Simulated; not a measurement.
# OsC2: one candidate structure, part 3 of 4

Where does OsC2 go from the start given, 2H molybdenite type (P6_3/mmc, No. 194)?

DFT PBE, scalar-relativistic, plane waves, PAW. The steps go on from the part before.

### 4 The relaxation (candidate A)

File input.yaml:

```yaml
crystal:
  lattice:
    - [3.1955074426, 0.0, 0.0]
    - [-1.5977537213, 2.7673906232, 0.0]
    - [0.0, 0.0, 10.2971335393]
  atoms:
    - { symbol: Os, position: [0.3333333333, 0.6666666667, 0.25] }
    - { symbol: Os, position: [0.6666666667, 0.3333333333, 0.75] }
    - { symbol: C, position: [0.3333333333, 0.6666666667, 0.6679505444] }
    - { symbol: C, position: [0.6666666667, 0.3333333333, 0.1679505444] }
    - { symbol: C, position: [0.3333333333, 0.6666666667, 0.8320494556] }
    - { symbol: C, position: [0.6666666667, 0.3333333333, 0.3320494556] }
basis:
  ecutwfc: 420
kpoints:
  mp_grid: { grid: [12, 12, 4] }
hamiltonian:
  xc: pbe
scf:
  occupations: { method: gaussian, width: 0.1 }
output:
  forces: true
  stress: true
  eigenvalues: true
relax:
  adjacent_minimum: "off"
  f_tol: 0.01
  max_steps: 80
  cell: { stress_tol: 0.05 }
```

Run with:

```console
$ dft run input.yaml --threads 1 --pin off --max-ram 2560MiB --backend cpu --events-out ev --progress --plain --runs-dir out
```

The program printed:

```text
Warning: RAYON_NUM_THREADS=1 ignored (pool sized by the plan → 1); use --threads N
Engine: dft, aarch64-unknown-linux-gnu
Pseudopotentials: kind: paw
Pseudopotential: Os, paw, valence charge 16, recommended cutoff 420 eV (normal), Os.paw
Pseudopotential: C, paw, valence charge 4, recommended cutoff 420 eV (normal), C.paw
Functional definition: PBE
  parameter kappa = 0.804
  parameter beta = 0.06672455060314922
  exchange = pbe_x(kappa = kappa, mu = beta*pi^2/3)
  correlation = pbe_c(beta = beta)
Crystal: 6 atoms, lattice volume = 91.060 Å³
Basis set: ecut = 420 eV, 1799 PW (Γ), exchange–correlation on 48×48×144 points (8 copies of the dense FFT grid, shifted against one another)
Bands: 30, of which v1, the nominal top of the filled ones, is band 24 counted from 1 (23 counted from 0)
Symmetry: 24 space group operations
Space group: P63/mmc (ITA 194), of the structure as read, at distance tolerance 4.5e-5 Å
k-points: 57 of 576
Non-local potential: Os, projectors of the file, l = 0: 3, l = 1: 2, l = 2: 2, l = 3: 1
Non-local potential: C, projectors of the file, l = 0: 2, l = 1: 2, l = 2: 1
PAW form: soft (Blöchl's): semilocal exchange-correlation on the pseudo side does not see the compensation charge
PAW one-centre angular grid: Os, 590 points (default); XC on 64 Gauss nodes
PAW one-centre angular grid: C, 110 points (default); XC on 64 Gauss nodes
Initial density: superposition of atomic densities (neutral atoms: chi_scale 0, normalization atom), corrected by the library's trained network
Initial wavefunctions: pseudopotential atomic-orbital guess
Functional: x = pbe(κ = 0.804, μ = 0.2195149727645171), c = pbe(β = 0.06672455060314922)
SCF iter   1: F=—  HF=-23763.989090 eV  |F-HF|=—  |Δ(HF+E_count)|=         —  Δρ=3.27e-2  dr2=9.92e-1  ethr=1.77e-3  ⟨swp⟩=6.5  Hψ=7491  notcnv=0
preconditioner: auto → LDOS  [insulator: Δε(μ)=0.205 eV  Ē_g=8.417 eV  σ=0.100 eV  W_gap=0.55  n_scr=26 (ndim 8)  ℏωp=22.0 eV  f_vac=0.182  D(μ)=0.99/eV (n_scr^D=4)  ε∞_Penn≈7.8  β→1.0]
SCF iter   2: F=—  HF=-23764.016247 eV  |F-HF|=—  |Δ(HF+E_count)|=   2.72e-2  Δρ=3.33e-2  dr2=1.30e0  ethr=1.77e-3  ⟨swp⟩=2.7  Hψ=3678  notcnv=0  defer=61
SCF iter   3: F=—  HF=-23763.742648 eV  |F-HF|=—  |Δ(HF+E_count)|=   2.74e-1  Δρ=4.72e-3  dr2=2.66e-2  ethr=1.77e-3  ⟨swp⟩=2.0  Hψ=2817  notcnv=0  defer=61
SCF iter   4: F=—  HF=-23763.739136 eV  |F-HF|=—  |Δ(HF+E_count)|=   3.51e-3  Δρ=9.14e-4  dr2=6.36e-4  ethr=5.54e-5  ⟨swp⟩=2.3  Hψ=2826  notcnv=0  defer=61
SCF iter   5: F=—  HF=-23763.739096 eV  |F-HF|=—  |Δ(HF+E_count)|=   4.05e-5  Δρ=2.12e-4  dr2=1.61e-5  ethr=1.32e-6  ⟨swp⟩=2.0  Hψ=2439  notcnv=0  defer=61
SCF iter   6: F=—  HF=-23763.739124 eV  |F-HF|=—  |Δ(HF+E_count)|=   2.77e-5  Δρ=3.90e-5  dr2=6.26e-7  ethr=3.35e-8  ⟨swp⟩=2.0  Hψ=2542  notcnv=0  defer=61
SCF iter   7: F=-23763.739125 eV  HF=-23763.739125 eV  |F-HF|=2.61e-8  |Δ(HF+E_count)|=   1.17e-6  Δρ=7.89e-6  dr2=3.45e-8  ethr=2.08e-10  ⟨swp⟩=8.7  Hψ=8111  notcnv=0
SCF 1 converged in 7 iterations: F = -23763.739125 eV  dr2 = 3.45e-8
relax step   1: F+E_penalty+E_count = -23763.73912488 eV  Δ(F+E_penalty+E_count) = +0.000e0 eV  max|allowed force component| = 5.812e-1 eV/Å  Δτ_max = 0.0000 Å  P = -0.032 GPa  Ω = 91.060 Å³  (7 SCF iters, dr2 threshold 1.00e-7 eV, accepted)
Crystal: 6 atoms, lattice volume = 90.963 Å³
Basis set: ecut = 420 eV, 1787 PW (Γ), exchange–correlation on 48×48×144 points (8 copies of the dense FFT grid, shifted against one another)
Initial density: handed on by an earlier stage of this run
Initial wavefunctions: those handed on with the density
iter 1 solved again at ethr=1.07e-5 eV; its pass at ethr=3.10e-3 eV (dr2=5.12e-3 eV) is discarded
SCF iter   1: F=—  HF=-23763.770991 eV  |F-HF|=—  |Δ(HF+E_count)|=         —  Δρ=2.36e-3  dr2=6.03e-3  ethr=1.07e-5  ⟨swp⟩=2.1  Hψ=10184  notcnv=0
preconditioner: auto → LDOS  [insulator: Δε(μ)=0.163 eV  Ē_g=8.403 eV  σ=0.100 eV  W_gap=0.56  n_scr=26 (ndim 8)  ℏωp=22.0 eV  f_vac=0.196  D(μ)=1.00/eV (n_scr^D=4)  ε∞_Penn≈7.9  β→1.0]
SCF iter   2: F=—  HF=-23763.770964 eV  |F-HF|=—  |Δ(HF+E_count)|=   2.71e-5  Δρ=1.98e-3  dr2=6.26e-3  ethr=1.07e-5  ⟨swp⟩=2.0  Hψ=2638  notcnv=0
SCF iter   3: F=—  HF=-23763.769658 eV  |F-HF|=—  |Δ(HF+E_count)|=   1.31e-3  Δρ=4.09e-4  dr2=2.16e-4  ethr=1.07e-5  ⟨swp⟩=2.0  Hψ=2399  notcnv=0
SCF iter   4: F=—  HF=-23763.769634 eV  |F-HF|=—  |Δ(HF+E_count)|=   2.45e-5  Δρ=9.08e-5  dr2=5.49e-6  ethr=4.49e-7  ⟨swp⟩=2.1  Hψ=2492  notcnv=0
SCF iter   5: F=-23763.769633 eV  HF=-23763.769633 eV  |F-HF|=4.74e-8  |Δ(HF+E_count)|=   1.04e-6  Δρ=1.54e-5  dr2=9.06e-8  ethr=1.25e-9  ⟨swp⟩=7.1  Hψ=8040  notcnv=0
SCF 2 converged in 5 iterations: F = -23763.769633 eV  dr2 = 9.06e-8
relax step   2: F+E_penalty+E_count = -23763.76963281 eV  Δ(F+E_penalty+E_count) = -3.051e-2 eV  max|allowed force component| = 4.094e-1 eV/Å  Δτ_max = 0.0031 Å  P = +1.169 GPa  Ω = 90.963 Å³  energy of the carried Pulay correction = +1.550e-4 eV  (5 SCF iters, dr2 threshold 6.00e-7 eV, accepted)
Crystal: 6 atoms, lattice volume = 91.728 Å³
Basis set: ecut = 420 eV, 1775 PW (Γ), exchange–correlation on 48×48×144 points (8 copies of the dense FFT grid, shifted against one another)
iter 1 solved again at ethr=3.25e-5 eV; its pass at ethr=3.10e-3 eV (dr2=1.56e-2 eV) is discarded
SCF iter   1: F=—  HF=-23763.786629 eV  |F-HF|=—  |Δ(HF+E_count)|=         —  Δρ=3.60e-3  dr2=1.71e-2  ethr=3.25e-5  ⟨swp⟩=2.1  Hψ=9574  notcnv=0
preconditioner: auto → LDOS  [insulator: Δε(μ)=0.226 eV  Ē_g=8.369 eV  σ=0.100 eV  W_gap=0.61  n_scr=26 (ndim 8)  ℏωp=21.9 eV  f_vac=0.205  D(μ)=1.02/eV (n_scr^D=4)  ε∞_Penn≈7.9  β→1.0]
SCF iter   2: F=—  HF=-23763.788033 eV  |F-HF|=—  |Δ(HF+E_count)|=   1.40e-3  Δρ=4.39e-3  dr2=2.60e-2  ethr=3.25e-5  ⟨swp⟩=2.0  Hψ=2620  notcnv=0
SCF iter   3: F=—  HF=-23763.783206 eV  |F-HF|=—  |Δ(HF+E_count)|=   4.83e-3  Δρ=5.84e-4  dr2=3.65e-4  ethr=3.25e-5  ⟨swp⟩=2.3  Hψ=2496  notcnv=0
SCF iter   4: F=—  HF=-23763.783170 eV  |F-HF|=—  |Δ(HF+E_count)|=   3.60e-5  Δρ=9.66e-5  dr2=5.48e-6  ethr=7.60e-7  ⟨swp⟩=2.2  Hψ=2611  notcnv=0
SCF iter   5: F=-23763.783170 eV  HF=-23763.783170 eV  |F-HF|=8.32e-9  |Δ(HF+E_count)|=   9.78e-8  Δρ=1.72e-5  dr2=1.97e-7  ethr=1.25e-9  ⟨swp⟩=7.6  Hψ=8290  notcnv=0
SCF 3 converged in 5 iterations: F = -23763.783170 eV  dr2 = 1.97e-7
relax step   3: F+E_penalty+E_count = -23763.78317031 eV  Δ(F+E_penalty+E_count) = -1.354e-2 eV  max|allowed force component| = 5.923e-2 eV/Å  Δτ_max = 0.0038 Å  P = +0.535 GPa  Ω = 91.728 Å³  energy of the carried Pulay correction = -1.066e-3 eV  (5 SCF iters, dr2 threshold 6.00e-7 eV, accepted)
[... from here on, the SCF cycles and remarks between the steps are left out ...]
relax step   4: F+E_penalty+E_count = -23763.78301605 eV  Δ(F+E_penalty+E_count) = +1.543e-4 eV  max|allowed force component| = 4.145e-3 eV/Å  Δτ_max = 0.0021 Å  P = +0.062 GPa  Ω = 92.247 Å³  energy of the carried Pulay correction = -1.889e-3 eV  (5 SCF iters, dr2 threshold 6.00e-7 eV, accepted)
relax step   5: F+E_penalty+E_count = -23763.78226903 eV  Δ(F+E_penalty+E_count) = +7.470e-4 eV  max|allowed force component| = 1.216e-4 eV/Å  Δτ_max = 0.0053 Å  P = +0.009 GPa  Ω = 92.824 Å³  energy of the carried Pulay correction = -2.799e-3 eV  (6 SCF iters, dr2 threshold 1.11e-8 eV, accepted)
relax step   6: F+E_penalty+E_count = -23763.78621820 eV  Δ(F+E_penalty+E_count) = -3.949e-3 eV  max|allowed force component| = 2.879e-3 eV/Å  Δτ_max = 0.0000 Å  P = +0.057 GPa  Ω = 92.824 Å³  stress off target by 1.41e-1 GPa  SCF on the basis re-selected at this cell (its energy is not comparable with the rows above)  (7 SCF iters)
relax step   7: F+E_penalty+E_count = -23763.78524655 eV  Δ(F+E_penalty+E_count) = +9.717e-4 eV  max|allowed force component| = 6.790e-4 eV/Å  Δτ_max = 0.0108 Å  P = +0.030 GPa  Ω = 94.020 Å³  energy of the carried Pulay correction = -1.814e-3 eV  (6 SCF iters, dr2 threshold 5.00e-8 eV, accepted)
relax step   8: F+E_penalty+E_count = -23763.78401305 eV  Δ(F+E_penalty+E_count) = +1.234e-3 eV  max|allowed force component| = 5.137e-3 eV/Å  Δτ_max = 0.0080 Å  P = +0.021 GPa  Ω = 94.915 Å³  energy of the carried Pulay correction = -3.234e-3 eV  (6 SCF iters, dr2 threshold 1.30e-8 eV, accepted)
relax step   9: F+E_penalty+E_count = -23763.78769596 eV  Δ(F+E_penalty+E_count) = -3.683e-3 eV  max|allowed force component| = 3.248e-3 eV/Å  Δτ_max = 0.0000 Å  P = +0.040 GPa  Ω = 94.915 Å³  stress off target by 9.36e-2 GPa  SCF on the basis re-selected at this cell (its energy is not comparable with the rows above)  (6 SCF iters)
relax step  10: F+E_penalty+E_count = -23763.78656456 eV  Δ(F+E_penalty+E_count) = +1.131e-3 eV  max|allowed force component| = 4.383e-3 eV/Å  Δτ_max = 0.0082 Å  P = +0.034 GPa  Ω = 95.866 Å³  energy of the carried Pulay correction = -1.417e-3 eV  (6 SCF iters, dr2 threshold 2.19e-8 eV, accepted)
relax step  11: F+E_penalty+E_count = -23763.78599793 eV  Δ(F+E_penalty+E_count) = +5.666e-4 eV  max|allowed force component| = 1.340e-3 eV/Å  Δτ_max = 0.0031 Å  P = +0.009 GPa  Ω = 96.249 Å³  energy of the carried Pulay correction = -2.011e-3 eV  (7 SCF iters, accepted)
iter 1 solved again at ethr=4.87e-7 eV; its pass at ethr=3.10e-3 eV (dr2=2.34e-4 eV) is discarded
SCF iter   1: F=—  HF=-23763.787360 eV  |F-HF|=—  |Δ(HF+E_count)|=         —  Δρ=1.49e-4  dr2=1.05e-6  ethr=4.87e-7  ⟨swp⟩=3.9  Hψ=12191  notcnv=0
preconditioner: auto → LDOS  [insulator: Δε(μ)=0.278 eV  Ē_g=8.351 eV  σ=0.100 eV  W_gap=0.71  n_scr=26 (ndim 8)  ℏωp=21.4 eV  f_vac=0.238  D(μ)=1.12/eV (n_scr^D=4)  ε∞_Penn≈7.6  β→1.0]
SCF iter   2: F=—  HF=-23763.788117 eV  |F-HF|=—  |Δ(HF+E_count)|=   7.56e-4  Δρ=1.94e-5  dr2=4.93e-7  ethr=2.20e-9  ⟨swp⟩=3.0  Hψ=3636  notcnv=0
SCF iter   3: F=—  HF=-23763.788116 eV  |F-HF|=—  |Δ(HF+E_count)|=   3.49e-7  Δρ=1.36e-5  dr2=2.31e-7  ethr=1.03e-9  ⟨swp⟩=2.0  Hψ=2617  notcnv=0
SCF iter   4: F=—  HF=-23763.788116 eV  |F-HF|=—  |Δ(HF+E_count)|=   2.96e-7  Δρ=5.21e-6  dr2=3.59e-8  ethr=4.82e-10  ⟨swp⟩=2.0  Hψ=1845  notcnv=0
SCF iter   5: F=—  HF=-23763.788116 eV  |F-HF|=—  |Δ(HF+E_count)|=   2.66e-8  Δρ=1.23e-6  dr2=1.77e-9  ethr=7.47e-11  ⟨swp⟩=2.3  Hψ=2277  notcnv=0
SCF iter   6: F=-23763.788116 eV  HF=-23763.788116 eV  |F-HF|=1.82e-11  |Δ(HF+E_count)|=   1.50e-9  Δρ=1.52e-7  dr2=1.84e-11  ethr=1.00e-12  ⟨swp⟩=4.1  Hψ=7975  notcnv=0
SCF 12 converged in 6 iterations: F = -23763.788116 eV  dr2 = 1.84e-11
relax step  12: F+E_penalty+E_count = -23763.78811648 eV  Δ(F+E_penalty+E_count) = -2.119e-3 eV  max|allowed force component| = 2.623e-4 eV/Å  Δτ_max = 0.0000 Å  P = +0.012 GPa  Ω = 96.249 Å³  stress off target by 3.70e-2 GPa  SCF on the basis re-selected at this cell (its energy is not comparable with the rows above)  (6 SCF iters)
basis re-selected at this cell: Δ(F+E_penalty+E_count) = -2.119e-3 eV, ΔP = +0.004 GPa vs the last step (what re-selecting the basis moved, of the pressure what is left beyond the Pulay correction that the steps carried, after the strain that the cell walked since its last selection, with what the two solves' SCF thresholds leave and, on support functions, any second-order correction that the steps lacked; it is no measure of the basis error at this ecutwfc). This SCF's stress stands 3.70e-2 GPa from its target on what of the cell is left free (relax.cell.stress_tol is 5.00e-2 GPa) and its largest allowed force component is 2.62e-4 eV/Å (relax.f_tol is 1.00e-2 eV/Å): within both
SCF converged after 6 iterations
Free energy (F): -23763.788116 eV
Harris-Foulkes:  -23763.788116 eV  (|F-HF|=1.82e-11)
Internal energy: -23763.782494 eV  (E = F + TS)
E sigma→0 (E₀):  -23763.785305 eV
Entropy (-TS):   -0.005623 eV (-0.937 meV/atom)
Fermi energy:    8.109309 eV
--- Per-component energies (eV) ---
  E_band       = -709.044543
  E_kinetic    = 1458.440309
  E_local      = -5907.929282  (includes V_loc(G=0)·N_el)
  E_nonlocal   = 107.599906
  E_hartree    = 2435.825304
  E_xc         = -718.921845
  E_vxc        = -797.048381  (∫ρ·V_xc dr)
  E_paw        = -18417.519448  (= ΣΔE_a)
  E_vpaw       = -441.757640  (= ΣTr[D̂ρ^β])
  E_aug_tail   = -0.000149  (compensation charges beyond the density's cutoff)
  E_ewald      = -2721.277288
  E_smearing   = -0.005623  (= −TS)
  E_closure    = 0.000000  (closes the sum)
  Σ components = -23763.788116   (vs F -23763.788116, Δ=0.00e0)
--- Forces (eV/Å), atoms counted from 1 ---
  atom   1  Os     0.00000000    -0.00000000     0.00000000
  atom   2  Os     0.00000000     0.00000000     0.00000000
  atom   3  C     -0.00000000     0.00000000    -0.00026229
  atom   4  C     -0.00000000    -0.00000000    -0.00026229
  atom   5  C      0.00000000     0.00000000     0.00026229
  atom   6  C     -0.00000000    -0.00000000     0.00026229
  max |Σ_I F_I| component: 1.43e-16 eV/Å
--- Stress (GPa, compression-positive) ---
       -0.000281      -0.000000       0.000000
        0.000000      -0.000281       0.000000
        0.000000       0.000000       0.036998
  P = ⅓ Tr σ = 0.0121 GPa (0.121 kbar)
--- Band table (eV; the first three rows and the last of 57) ---
  k-point 0: bands = ["-79.0090", "-79.0090", "-38.5991", "-38.5991", "-38.5990", "-38.5990", "-38.1296", "-38.1296", "-7.9914", "-7.9812", "-0.1499", "0.0696", "1.0356", "1.0356", "1.0360", "1.0360", "2.4780", "2.8723", "4.7174", "4.7174", "4.7231", "4.7231", "9.7396", "9.9851", "11.6781", "12.1633", "12.1633", "12.1699", "12.1699", "13.1255"]
  k-point 1: bands = ["-79.0090", "-79.0090", "-38.5991", "-38.5991", "-38.5991", "-38.5991", "-38.1296", "-38.1296", "-7.9899", "-7.9826", "-0.1208", "0.0340", "1.0355", "1.0355", "1.0359", "1.0359", "2.5383", "2.8166", "4.7183", "4.7183", "4.7223", "4.7223", "9.7627", "9.9294", "11.9137", "12.1644", "12.1644", "12.1691", "12.1691", "13.0348"]
  k-point 2: bands = ["-79.0090", "-79.0090", "-38.5991", "-38.5991", "-38.5991", "-38.5991", "-38.1296", "-38.1296", "-7.9863", "-7.9863", "-0.0466", "-0.0466", "1.0357", "1.0357", "1.0357", "1.0357", "2.6795", "2.6795", "4.7203", "4.7203", "4.7203", "4.7203", "9.8312", "9.8312", "12.1667", "12.1667", "12.1667", "12.1667", "12.4960", "12.4960"]
  k-point 56: bands = ["-78.9996", "-78.9996", "-38.7683", "-38.7683", "-38.7274", "-38.7274", "-38.1010", "-38.1010", "-6.0067", "-6.0067", "-0.8628", "-0.8628", "2.0627", "2.0627", "2.5042", "2.5042", "3.3829", "3.3829", "5.3836", "5.3836", "5.8482", "5.8482", "6.3922", "6.3922", "7.8699", "7.8699", "9.5904", "9.5904", "10.0989", "10.0989"]
--- Relaxed structure (9 steps of the walk, 9 accepted, 3 SCFs on fresh bases) ---
  F+E_penalty+E_count = -23763.78811648 eV   max|allowed force component| = 2.623e-4 eV/Å   (the final SCF, on the basis selected at the relaxed cell)
  cell:  # Å, volume = 96.2487 Å³
    - [3.1710909142382735, -3.2382031933699374e-33, 0.0]
    - [-1.5855454571191367, 2.7462452894403655, 0.0]
    - [0.0, 0.0, 11.052150543967333]
  atoms:
    - { symbol: Os, position: [0.3333333333333333, 0.6666666666666666, 0.25] }
    - { symbol: Os, position: [0.6666666666666666, 0.3333333333333333, 0.7500000000000001] }
    - { symbol: C, position: [0.3333333333333333, 0.6666666666666666, 0.6709297498379091] }
    - { symbol: C, position: [0.6666666666666666, 0.3333333333333333, 0.17092974983790896] }
    - { symbol: C, position: [0.3333333333333333, 0.6666666666666666, 0.8290702501620911] }
    - { symbol: C, position: [0.6666666666666666, 0.3333333333333333, 0.32907025016209107] }
```

It took 82 s on 1 thread of Arm Neoverse V2, shared host; peak memory 0.43 GiB.

Relaxation path:

```csv
step,energy from step 1 (eV/cell),largest force component (eV/Å),pressure (GPa),volume (Å³)
1,0.0000,0.5812,-0.03,91.06
2,-0.0305,0.4094,1.17,90.96
3,-0.0440,0.0592,0.54,91.73
4,-0.0439,0.0041,0.06,92.25
5,-0.0431,0.0001,0.01,92.82
6,-0.0471,0.0029,0.06,92.82
7,-0.0461,0.0007,0.03,94.02
8,-0.0449,0.0051,0.02,94.92
9,-0.0486,0.0032,0.04,94.92
10,-0.0474,0.0044,0.03,95.87
11,-0.0469,0.0013,0.01,96.25
12,-0.0490,0.0003,0.01,96.25
```

Step 1 is the start. Steps 6, 9, 12 each repeat the geometry before them on a plane-wave basis chosen anew, so the energy can jump there without any move. The walk judges its steps with a correction for the finite basis (Pulay term) that this column leaves out, so accepted steps can climb here and lower ones be refused.

|  | before | after | change |
| --- | --- | --- | --- |
| a (Å) | 3.196 | 3.171 | -0.8 % |
| b (Å) | 3.196 | 3.171 | -0.8 % |
| c (Å) | 10.297 | 11.052 | +7.3 % |
| volume (Å³/atom) | 15.18 | 16.04 | +5.7 % |
| shortest distance (Å) | 1.690 | 1.748 | +3.4 % |
| space group (0.01 Å) | P6_3/mmc | P6_3/mmc | same |

Forces and stress were held to the start's 24 operations: a distortion of lower symmetry was not tested.

### 5 Stability test: the unmoved cell on a coarse mesh (candidate A)

File input.yaml:

```yaml
crystal:
  lattice:
    - [3.1710909142, 0.0, 0.0]
    - [-1.5855454571, 2.7462452894, 0.0]
    - [0.0, 0.0, 11.052150544]
  atoms:
    - { symbol: Os, position: [0.3333333333, 0.6666666667, 0.25] }
    - { symbol: Os, position: [0.6666666667, 0.3333333333, 0.75] }
    - { symbol: C, position: [0.3333333333, 0.6666666667, 0.6709297498] }
    - { symbol: C, position: [0.6666666667, 0.3333333333, 0.1709297498] }
    - { symbol: C, position: [0.3333333333, 0.6666666667, 0.8290702502] }
    - { symbol: C, position: [0.6666666667, 0.3333333333, 0.3290702502] }
basis:
  ecutwfc: 420
kpoints:
  mp_grid: { grid: [12, 12, 2] }
hamiltonian:
  xc: pbe
scf:
  occupations: { method: gaussian, width: 0.1 }
output:
  forces: true
  stress: true
  eigenvalues: true
```

Run with:

```console
$ dft run input.yaml --threads 1 --pin off --max-ram 2560MiB --backend cpu --events-out ev --progress --plain --runs-dir out
```

The program printed, cut to the lines that bear on the results:

```text
Warning: RAYON_NUM_THREADS=1 ignored (pool sized by the plan → 1); use --threads N
[...]
[... 4 set-up lines as earlier in the session ...]
[...]
Crystal: 6 atoms, lattice volume = 96.249 Å³
[...]
  atom   3  C     -0.00000000     0.00000000    -0.00021887
  atom   4  C      0.00000000    -0.00000000    -0.00021887
  atom   5  C      0.00000000     0.00000000     0.00021887
  atom   6  C     -0.00000000     0.00000000     0.00021887
[...]
--- Stress (GPa, compression-positive) ---
       -0.000460      -0.000000       0.000000
        0.000000      -0.000460       0.000000
        0.000000       0.000000       0.036791
  P = ⅓ Tr σ = 0.0120 GPa (0.120 kbar)
--- Band table (eV; the first three rows and the last of 38) ---
[...]
```

Run time: 4.2 s. Hardware: 1 thread of Arm Neoverse V2, shared host; peak memory 0.38 GiB.

[end of part 3 of 4]
